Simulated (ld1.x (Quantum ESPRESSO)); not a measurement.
# Pseudopotential generation for vanadium: PAW, LDA (PZ)

Do these settings give a usable potential? It is generated, then checked for transferability, scattering, ghosts and hardness.

The numbers are computed with ld1.x (Quantum ESPRESSO) 7.5 (LDA (PZ), scalar-relativistic, spin-unpolarised reference atom).

**1. Settings**

The settings as typed:

* element: vanadium (V, Z = 23)
* type: PAW
* frozen core: [Ne]
* valence charge: 13
* reference configuration: 3s2 3p6 3d3 4s0 4p0 (charge +2)
* partial waves: 3s (bound): rcut 1.40, rcutus 1.60 bohr; 4s (bound, empty): rcut 1.40, rcutus 1.60 bohr; 3p (bound): rcut 1.55, rcutus 1.80 bohr; 4p (bound, empty): rcut 1.55, rcutus 1.80 bohr; 3d (bound): rcut 1.40, rcutus 1.80 bohr; 3d channel at 2.15 Ry: rcut 1.40, rcutus 1.80 bohr
* local potential: all-electron potential smoothed inside 1.40 bohr (lloc = -1)
* core correction: Bessel-smoothed model core inside 1.10 bohr
* augmentation charge: BESSEL, radius 1.25 bohr

The nodes and maxima of the atom's own shells, from an earlier all-electron run, set the scale for the radii.

All-electron outer shells of the reference configuration (LDA (PZ), scalar-relativistic, ld1.x):

```tsv
shell	level (eV)	outermost node (bohr)	outermost maximum (bohr)
2p	-519.37	–	0.21
3s	-86.45	0.38	0.82
3p	-60.57	0.35	0.84
3d	-21.59	–	0.88
4s	-17.89	1.16	2.43
4p	-12.94	1.27	2.86
4f	-3.78	–	6.45
```

**2. The generation run**

The input, V.in:

```
 &input
   title='V', zed=23., rel=1, dft='PZ', iswitch=3,
   config='[Ar] 3d3 4s0 4p0',
   nld=3, rlderiv=1.95, eminld=-8.0, emaxld=5.0, deld=0.04
 /
 &inputp
   pseudotype=3, lpaw=.true., tm=.true., lloc=-1, rcloc=1.40,
   nlcc=.true., new_core_ps=.true., rcore=1.10,
   which_augfun='BESSEL', rmatch_augfun=1.25,
   file_pseudopw='V.UPF', file_wfcaegen='ae.wfc', file_wfcncgen='nc.wfc', file_beta='beta', file_chi='chi', file_wfcusgen='us.wfc'
 /
6
3S  1  0   2.00   0.00  1.40  1.60  0.0
4S  2  0   0.00   0.00  1.40  1.60  0.0
3P  2  1   6.00   0.00  1.55  1.80  0.0
4P  3  1   0.00   0.00  1.55  1.80  0.0
3D  3  2   3.00   0.00  1.40  1.80  0.0
3D  3  2   0.00   2.15  1.40  1.80  0.0
 &test
   configts(1)='3s2 3p6 3d3 4s0 4p0'
 /
```

Run with:

```bash
ld1.x < V.in > V.out
```

What the program wrote to V.out (without the banner and most projector matrices):

```text
     Program LD1 v.7.5
     --------------------------- All-electron run ----------------------------

     V
     scalar relativistic calculation

     atomic number is 23.00
     dft =PZ   lsd =0 sic =0 latt =0  beta=0.20 tr2=1.0E-14
     Exchange-correlation= PZ
                           (   1   1   0   0   0   0   0)
     mesh =1181 r(mesh) = 100.93793 a.u. xmin = -7.00 dx = 0.01250
     1 Ry =  13.60569312 eV, c = 137.03599908

     n l     nl                  e(Ry)          e(Ha)          e(eV)
     1 0     1S 1( 2.00)      -394.5457      -197.2728     -5368.0675
     2 0     2S 1( 2.00)       -45.3915       -22.6957      -617.5828
     2 1     2P 1( 6.00)       -38.1727       -19.0864      -519.3663
     3 0     3S 1( 2.00)        -6.3539        -3.1769       -86.4489
     3 1     3P 1( 6.00)        -4.4519        -2.2259       -60.5710
     3 2     3D 1( 3.00)        -1.5865        -0.7932       -21.5848
     4 0     4S 1( 0.00)        -1.3149        -0.6575       -17.8906
     4 1     4P 1( 0.00)        -0.9510        -0.4755       -12.9390

     final scf error:  5.6E-15 reached in  30 iterations

     Etot =   -1892.463673 Ry,    -946.231837 Ha,  -25748.279986 eV

     Ekin =    1909.048836 Ry,     954.524418 Ha,   25973.932617 eV
     Encl =   -4483.034498 Ry,   -2241.517249 Ha,  -60994.791642 eV
     Eh   =     767.044038 Ry,     383.522019 Ha,   10436.165790 eV
     Exc  =     -85.522049 Ry,     -42.761024 Ha,   -1163.586751 eV

     normalization and overlap integrals

     s(1S/1S) =  1.000000  <r> =   0.0666  <r2> =    0.0060  r(max) =   0.0435
     s(2S/2S) =  1.000000  <r> =   0.3091  <r2> =    0.1129  r(max) =   0.2565
     s(2P/2P) =  1.000000  <r> =   0.2744  <r2> =    0.0928  r(max) =   0.2074
     s(3S/3S) =  1.000000  <r> =   0.9505  <r2> =    1.0431  r(max) =   0.8204
     s(3P/3P) =  1.000000  <r> =   1.0163  <r2> =    1.2174  r(max) =   0.8411
     s(3D/3D) =  1.000000  <r> =   1.3172  <r2> =    2.2225  r(max) =   0.8843
     s(4S/4S) =  1.000000  <r> =   2.7675  <r2> =    8.6625  r(max) =   2.4339
     s(4P/4P) =  1.000000  <r> =   3.2630  <r2> =   12.0993  r(max) =   2.8634

     ------------------------ End of All-electron run ------------------------

     --------------------- Generating PAW atomic setup --------------------

      Generating local potential from pseudized AE potential:
      Matching radius rcloc =   1.4000

      Local pseudo, rcloc= 1.404 Estimated cut-off energy=    11.94 Ry

      Computing core charge for nlcc:

       r > 1.11 : true rho core
      Core charge pseudized with two Bessel functions
      Integrated core pseudo-charge :   0.11
      Wfc-us  3S rcutus= 1.591  Estimated cut-off energy=    21.43 Ry
      Wfc-us  4S rcutus= 1.591  Estimated cut-off energy=    44.18 Ry
      Wfc-us  3P rcutus= 1.803  Estimated cut-off energy=    26.23 Ry
      Wfc-us  4P rcutus= 1.803  Estimated cut-off energy=    50.04 Ry
      Wfc-us  3D rcutus= 1.803  Estimated cut-off energy=    35.69 Ry
      Wfc-us  3D rcutus= 1.803  Estimated cut-off energy=    31.59 Ry

     Required augmentation: BESSEL   radius:    1.250000
     Suggested rho cutoff for augmentation:  63.05 Ry

     Estimated PAW energy = -207.794130 Ryd

     The PAW screened D coefficients
     4.11727     3.37833     0.00000     0.00000     0.00000     0.00000
     3.37833     1.79181     0.00000     0.00000     0.00000     0.00000
     0.00000     0.00000    -2.17991     0.64471     0.00000     0.00000
     0.00000     0.00000     0.64471     0.03883     0.00000     0.00000
     0.00000     0.00000     0.00000     0.00000    -1.31314    -0.32609
     0.00000     0.00000     0.00000     0.00000    -0.32609     0.47032

     The PAW descreened D coefficients (US)
     1.85028     0.13200     0.00000     0.00000     0.00000     0.00000
     0.13200    -0.59582     0.00000     0.00000     0.00000     0.00000
     0.00000     0.00000     3.66388    -1.45477     0.00000     0.00000
     0.00000     0.00000    -1.45477    -3.37320     0.00000     0.00000
     0.00000     0.00000     0.00000     0.00000     4.20750     3.78183
     0.00000     0.00000     0.00000     0.00000     3.78183     2.76325

     ------------------- End of pseudopotential generation -------------------

     [... the all-electron block is printed once more ...]


     Computing logarithmic derivative in   1.95575
     Computing logarithmic derivative in   1.95575
     Computing the partial wave expansion
     R is outside the sphere for l=    0 j= 0.00
     R is outside the sphere for l=    0 j= 0.00
     R is outside the sphere for l=    1 j= 0.00
     R is outside the sphere for l=    1 j= 0.00
     R is outside the sphere for l=    2 j= 0.00
     R is outside the sphere for l=    2 j= 0.00

     ---------------------- Testing the pseudopotential ----------------------

     V
     scalar relativistic calculation

     atomic number is 23.00   valence charge is 13.00
     dft = SLA  PZ   NOGX NOGC   lsd =0 sic =0 latt =0  beta=0.20 tr2=1.0E-14
     mesh =1181 r(mesh) = 100.93793 xmin = -7.00 dx = 0.01250

     n l     nl             e AE (Ry)        e PS (Ry)    De AE-PS (Ry)
     1 0     3S   1( 2.00)       -6.35388       -6.35388       -0.00000
     2 1     3P   1( 6.00)       -4.45188       -4.45188        0.00000
     3 2     3D   1( 3.00)       -1.58646       -1.58646        0.00000
     2 0     4S   1( 0.00)       -1.31493       -1.31493       -0.00000
     3 1     4P   1( 0.00)       -0.95100       -0.95100       -0.00000

     eps = 7.9E-15  iter =  4

     Etot =   -1892.463673 Ry,    -946.231837 Ha,  -25748.279986 eV
     Etotps =  -207.794126 Ry,    -103.897063 Ha,   -2827.183113 eV

     Ekin =     165.570513 Ry,      82.785257 Ha,    2252.701590 eV
     Encl =    -389.854595 Ry,    -194.927298 Ha,   -5304.241983 eV
     Ehrt =     102.012001 Ry,      51.006001 Ha,    1387.943982 eV
     Ecxc =     -85.522045 Ry,     -42.761023 Ha,   -1163.586702 eV
     (Ecc =      -0.071193 Ry,      -0.035596 Ha,      -0.968625 eV)

     ---------------------- End of pseudopotential test ----------------------
```

Run time: 1.3 s. Hardware: 1 thread, shared host. This counts the later configuration tests of the new file too.

All-electron and pseudo partial waves u(r) = r·R(r), from the program's wave files:

```
r (bohr)    3s AE   3s PS
   0.090  -0.0251  0.2336
   0.180  -0.5698  0.4570
   0.270  -0.4988  0.6609
   0.360  -0.1014  0.8372
   0.450   0.3480  0.9796
   0.540   0.7165  1.0839
   0.630   0.9649  1.1486
   0.720   1.0992  1.1743
   0.810   1.1428  1.1640
   0.900   1.1217  1.1224
   0.990   1.0590  1.0560
   1.080   0.9724  0.9715
   1.170   0.8747  0.8762
   1.260   0.7746  0.7769
   1.350   0.6776  0.6792
   1.440   0.5869  0.5875
   1.530   0.5044  0.5044
   1.620   0.4306  0.4306
   1.710   0.3655  0.3655
   1.800   0.3088  0.3088
   1.890   0.2599  0.2599
   1.980   0.2179  0.2179
   2.070   0.1821  0.1821
   2.160   0.1519  0.1519
   2.250   0.1263  0.1263
   2.340   0.1048  0.1048
```

**3. Transferability test**

The input, V.test.in:

```
 &input
   title='V', zed=23., rel=1, dft='PZ', iswitch=2,
   config='[Ar] 3d3 4s0 4p0'
 /
 &test
   file_pseudo='V.UPF', nconf=10,
   configts(1)='3s2 3p6 3d3 4s0 4p0',
   configts(2)='3s2 3p6 3d3 4s2 4p0',
   configts(3)='3s2 3p6 3d3 4s1 4p0',
   configts(4)='3s2 3p6 3d2 4s0 4p0',
   configts(5)='3s2 3p6 3d3 4s0 4p2',
   configts(6)='3s2 3p6 3d3 4s0 4p1',
   configts(7)='3s2 3p6 3d2 4s2 4p0',
   configts(8)='3s2 3p6 3d4 4s0 4p0',
   configts(9)='3s2 3p6 3d3 4s0 4p0', lsdts(9)=1,
   configts(10)='3s2 3p6 3d3 4s2 4p0', lsdts(10)=1
 /
```

Run with:

```bash
ld1.x < V.test.in > V.test.out
```

V.test.out, the pseudopotential blocks:

```text
     ---------------------- Testing the pseudopotential ----------------------

     V
     scalar relativistic calculation

     atomic number is 23.00   valence charge is 13.00
     dft =SLA  PZ   NOGX NOGC   lsd =0 sic =0 latt =0  beta=0.20 tr2=1.0E-14
     mesh =1181 r(mesh) = 100.93793 xmin = -7.00 dx = 0.01250

     n l     nl             e AE (Ry)        e PS (Ry)    De AE-PS (Ry)
     1 0     3S   1( 2.00)       -6.35388       -6.35388       -0.00000
     2 1     3P   1( 6.00)       -4.45188       -4.45188        0.00000
     3 2     3D   1( 3.00)       -1.58646       -1.58646        0.00000
     2 0     4S   1( 0.00)       -1.31493       -1.31493       -0.00000
     3 1     4P   1( 0.00)       -0.95100       -0.95100       -0.00000

     eps = 7.8E-15  iter =  4

     Etot =   -1892.463673 Ry,    -946.231837 Ha,  -25748.279986 eV
     Etotps =  -207.794126 Ry,    -103.897063 Ha,   -2827.183113 eV

     Ekin =     165.570513 Ry,      82.785257 Ha,    2252.701590 eV
     Encl =    -389.854595 Ry,    -194.927298 Ha,   -5304.241983 eV
     Ehrt =     102.012001 Ry,      51.006001 Ha,    1387.943982 eV
     Ecxc =     -85.522045 Ry,     -42.761023 Ha,   -1163.586702 eV
     (Ecc =      -0.071193 Ry,      -0.035596 Ha,      -0.968625 eV)

     ---------------------- End of pseudopotential test ----------------------

     ---------------------- Testing the pseudopotential ----------------------

     V
     scalar relativistic calculation

     atomic number is 23.00   valence charge is 13.00
     dft =SLA  PZ   NOGX NOGC   lsd =0 sic =0 latt =0  beta=0.20 tr2=1.0E-14
     mesh =1181 r(mesh) = 100.93793 xmin = -7.00 dx = 0.01250

     n l     nl             e AE (Ry)        e PS (Ry)    De AE-PS (Ry)
     1 0     3S   1( 2.00)       -5.13221       -5.15397        0.02176  !
     2 1     3P   1( 6.00)       -3.23060       -3.24915        0.01855  !
     3 2     3D   1( 3.00)       -0.39543       -0.40726        0.01183  !
     2 0     4S   1( 2.00)       -0.35668       -0.35519       -0.00149
     3 1     4P   1( 0.00)       -0.11246       -0.12314        0.01068  !

     eps = 7.9E-15  iter = 29

     Etot =   -1894.116398 Ry,    -947.058199 Ha,  -25770.766454 eV
     Etotps =  -209.444707 Ry,    -104.722353 Ha,   -2849.640408 eV
     dEtot_ae =      -1.652725 Ry
     dEtot_ps =      -1.650581 Ry,   Delta E=      -0.002144 Ry

     Ekin =     163.643447 Ry,      81.821724 Ha,    2226.482525 eV
     Encl =    -403.306026 Ry,    -201.653013 Ha,   -5487.258020 eV
     Ehrt =     116.319247 Ry,      58.159624 Ha,    1582.603980 eV
     Ecxc =     -86.101375 Ry,     -43.050688 Ha,   -1171.468892 eV
     (Ecc =      -0.071193 Ry,      -0.035596 Ha,      -0.968625 eV)

     ---------------------- End of pseudopotential test ----------------------

     ---------------------- Testing the pseudopotential ----------------------

     V
     scalar relativistic calculation

     atomic number is 23.00   valence charge is 13.00
     dft =SLA  PZ   NOGX NOGC   lsd =0 sic =0 latt =0  beta=0.20 tr2=1.0E-14
     mesh =1181 r(mesh) = 100.93793 xmin = -7.00 dx = 0.01250

     n l     nl             e AE (Ry)        e PS (Ry)    De AE-PS (Ry)
     1 0     3S   1( 2.00)       -5.69669       -5.71111        0.01442  !
     2 1     3P   1( 6.00)       -3.79539       -3.80803        0.01264  !
     3 2     3D   1( 3.00)       -0.94936       -0.95753        0.00818  !
     2 0     4S   1( 1.00)       -0.82069       -0.81940       -0.00128
     3 1     4P   1( 0.00)       -0.51586       -0.52313        0.00727  !

     eps = 5.7E-15  iter = 19

     Etot =   -1893.532739 Ry,    -946.766369 Ha,  -25762.825365 eV
     Etotps =  -208.862439 Ry,    -104.431219 Ha,   -2841.718244 eV
     dEtot_ae =      -1.069066 Ry
     dEtot_ps =      -1.068312 Ry,   Delta E=      -0.000753 Ry

     Ekin =     164.314658 Ry,      82.157329 Ha,    2235.614810 eV
     Encl =    -396.784842 Ry,    -198.392421 Ha,   -5398.532802 eV
     Ehrt =     109.404562 Ry,      54.702281 Ha,    1488.524898 eV
     Ecxc =     -85.796816 Ry,     -42.898408 Ha,   -1167.325150 eV
     (Ecc =      -0.071193 Ry,      -0.035596 Ha,      -0.968625 eV)

     ---------------------- End of pseudopotential test ----------------------

     ---------------------- Testing the pseudopotential ----------------------

     V
     scalar relativistic calculation

     atomic number is 23.00   valence charge is 13.00
     dft =SLA  PZ   NOGX NOGC   lsd =0 sic =0 latt =0  beta=0.20 tr2=1.0E-14
     mesh =1181 r(mesh) = 100.93793 xmin = -7.00 dx = 0.01250

     n l     nl             e AE (Ry)        e PS (Ry)    De AE-PS (Ry)
     1 0     3S   1( 2.00)       -7.60280       -7.73463        0.13183  !
     2 1     3P   1( 6.00)       -5.67894       -5.78450        0.10556  !
     3 2     3D   1( 2.00)       -2.73507       -2.83266        0.09759  !
     2 0     4S   1( 0.00)       -2.03454       -2.02934       -0.00520  !
     3 1     4P   1( 0.00)       -1.59207       -1.73311        0.14104  !

     eps = 4.2E-15  iter = 38

     Etot =   -1890.320566 Ry,    -945.160283 Ha,  -25719.121524 eV
     Etotps =  -205.610617 Ry,    -102.805308 Ha,   -2797.474953 eV
     dEtot_ae =       2.143107 Ry
     dEtot_ps =       2.183509 Ry,   Delta E=      -0.040402 Ry

     Ekin =     148.532014 Ry,      74.266007 Ha,    2020.881000 eV
     Encl =    -358.172920 Ry,    -179.086460 Ha,   -4873.190830 eV
     Ehrt =      87.831021 Ry,      43.915511 Ha,    1195.001921 eV
     Ecxc =     -83.800732 Ry,     -41.900366 Ha,   -1140.167044 eV
     (Ecc =      -0.071193 Ry,      -0.035596 Ha,      -0.968625 eV)

     ---------------------- End of pseudopotential test ----------------------
```

6 tests gave no usable energy difference (3s2 3p6 3d3 4s0 4p2; 3s2 3p6 3d3 4s0 4p1; 3s2 3p6 3d2 4s2 4p0; 3s2 3p6 3d4 4s0 4p0); the test run stopped with "negative rho".

Excitation and ionisation energies from 3s2 3p6 3d3 4s0 4p0, with the error of the potential.

```tsv
valence configuration	charge	ΔE all-electron (eV)	error AE − PS (meV)
3s2 3p6 3d3 4s2 4p0	0	-22.486	-29
3s2 3p6 3d3 4s1 4p0	+1	-14.545	-10
3s2 3p6 3d2 4s0 4p0	+3	29.158	-550
```

**4. Scattering by logarithmic derivatives**

Taken from the files of the generation run. The phase is arctan(r·u′/u) with u = r·R, unwrapped, with energies in Ry. A pole is an energy at which the radial function vanishes at the test radius. The pseudo phase is shifted by a multiple of π to meet the all-electron one at the reference energy. Levels narrower than the energy grid can be missing from the poles. Left out: p, where the overlap operator is not positive , so their phases aren't trusted. The last column is the largest difference on the grid between −1 and +1 Ry.

| channel | radius (bohr) | reference (Ry) | poles AE | poles PS | window around the reference with phases within 0.05 rad (Ry) | largest difference near zero (rad) |
| --- | --- | --- | --- | --- | --- | --- |
| s | 1.96 | -1.31 | -6.13 | -6.13 | the whole range | 0.003 |
| d | 1.96 | -1.59 | -0.88 | -0.88 | the whole range | 0.001 |

Phases (rad) along the scan:

```
E (Ry)    s AE    s PS    d AE    d PS
 -8.00   1.305   1.305   1.373   1.374
 -7.52   1.265   1.265   1.365   1.366
 -7.04   1.162   1.162   1.357   1.357
 -6.56  -0.021  -0.021   1.347   1.347
 -6.08  -1.597  -1.597   1.335   1.335
 -5.60  -1.717  -1.716   1.321   1.322
 -5.12  -1.767  -1.767   1.304   1.305
 -4.64  -1.802  -1.802   1.283   1.284
 -4.16  -1.835  -1.835   1.255   1.256
 -3.68  -1.869  -1.869   1.216   1.217
 -3.20  -1.909  -1.909   1.156   1.156
 -2.72  -1.958  -1.958   1.044   1.044
 -2.24  -2.024  -2.024   0.750   0.749
 -1.76  -2.118  -2.118  -0.438  -0.438
 -1.28  -2.263  -2.263  -1.358  -1.358
 -0.80  -2.505  -2.505  -1.597  -1.597
 -0.32  -2.919  -2.918  -1.712  -1.713
  0.16  -3.473  -3.471  -1.797  -1.798
  0.64  -3.922  -3.920  -1.881  -1.881
  1.12  -4.191  -4.188  -1.983  -1.983
  1.60  -4.349  -4.346  -2.131  -2.132
  2.08  -4.450  -4.447  -2.388  -2.388
  2.56  -4.519  -4.516  -2.870  -2.872
  3.04  -4.570  -4.567  -3.542  -3.553
  3.52  -4.609  -4.606  -4.019  -4.036
  4.00  -4.641  -4.637  -4.268  -4.290
  4.48  -4.667  -4.663  -4.408  -4.433
  4.96  -4.690  -4.685  -4.495  -4.526
```

**5. Plane-wave convergence, by spherical Bessel functions**

A separate test, outside the generator: the pseudo-atom's Hamiltonian at the reference potential is diagonalised in spherical Bessel functions j_l(qr) that vanish at 20 bohr, with q² up to the cutoff.

No cutoffs are read. The overlap operator is not positive in p (lowest eigenvalue -8.046), so the test is not defined there. The ghost test is not conclusive.

**6. Outcome**

| quantity | value |
| --- | --- |
| cutoffs | not determined |
| bound ghosts | not determined |
| largest test error (AE − PS) | -550 meV, for 3s2 3p6 3d2 4s0 4p0 (6 tests unsolved) |
| largest phase difference near zero energy, channels read | 0.003 rad |
| lowest eigenvalue of the overlap (Bessel basis) | -8.046 (p) |

The overlap operator is not positive definite in p, so a plane-wave run would break down once the basis is large enough. By total energies transferability is poor: the largest error is 550 meV on 29.2 eV, for 3s2 3p6 3d2 4s0 4p0. The test run broke off, so later configurations gave nothing; the verdict rests on few tests. No cutoffs are read. Ghosts could not be judged. Near zero energy the phases of the channels with partial waves that could be evaluated agree within 0.003 rad. All of this concerns the isolated atom, not yet a solid.
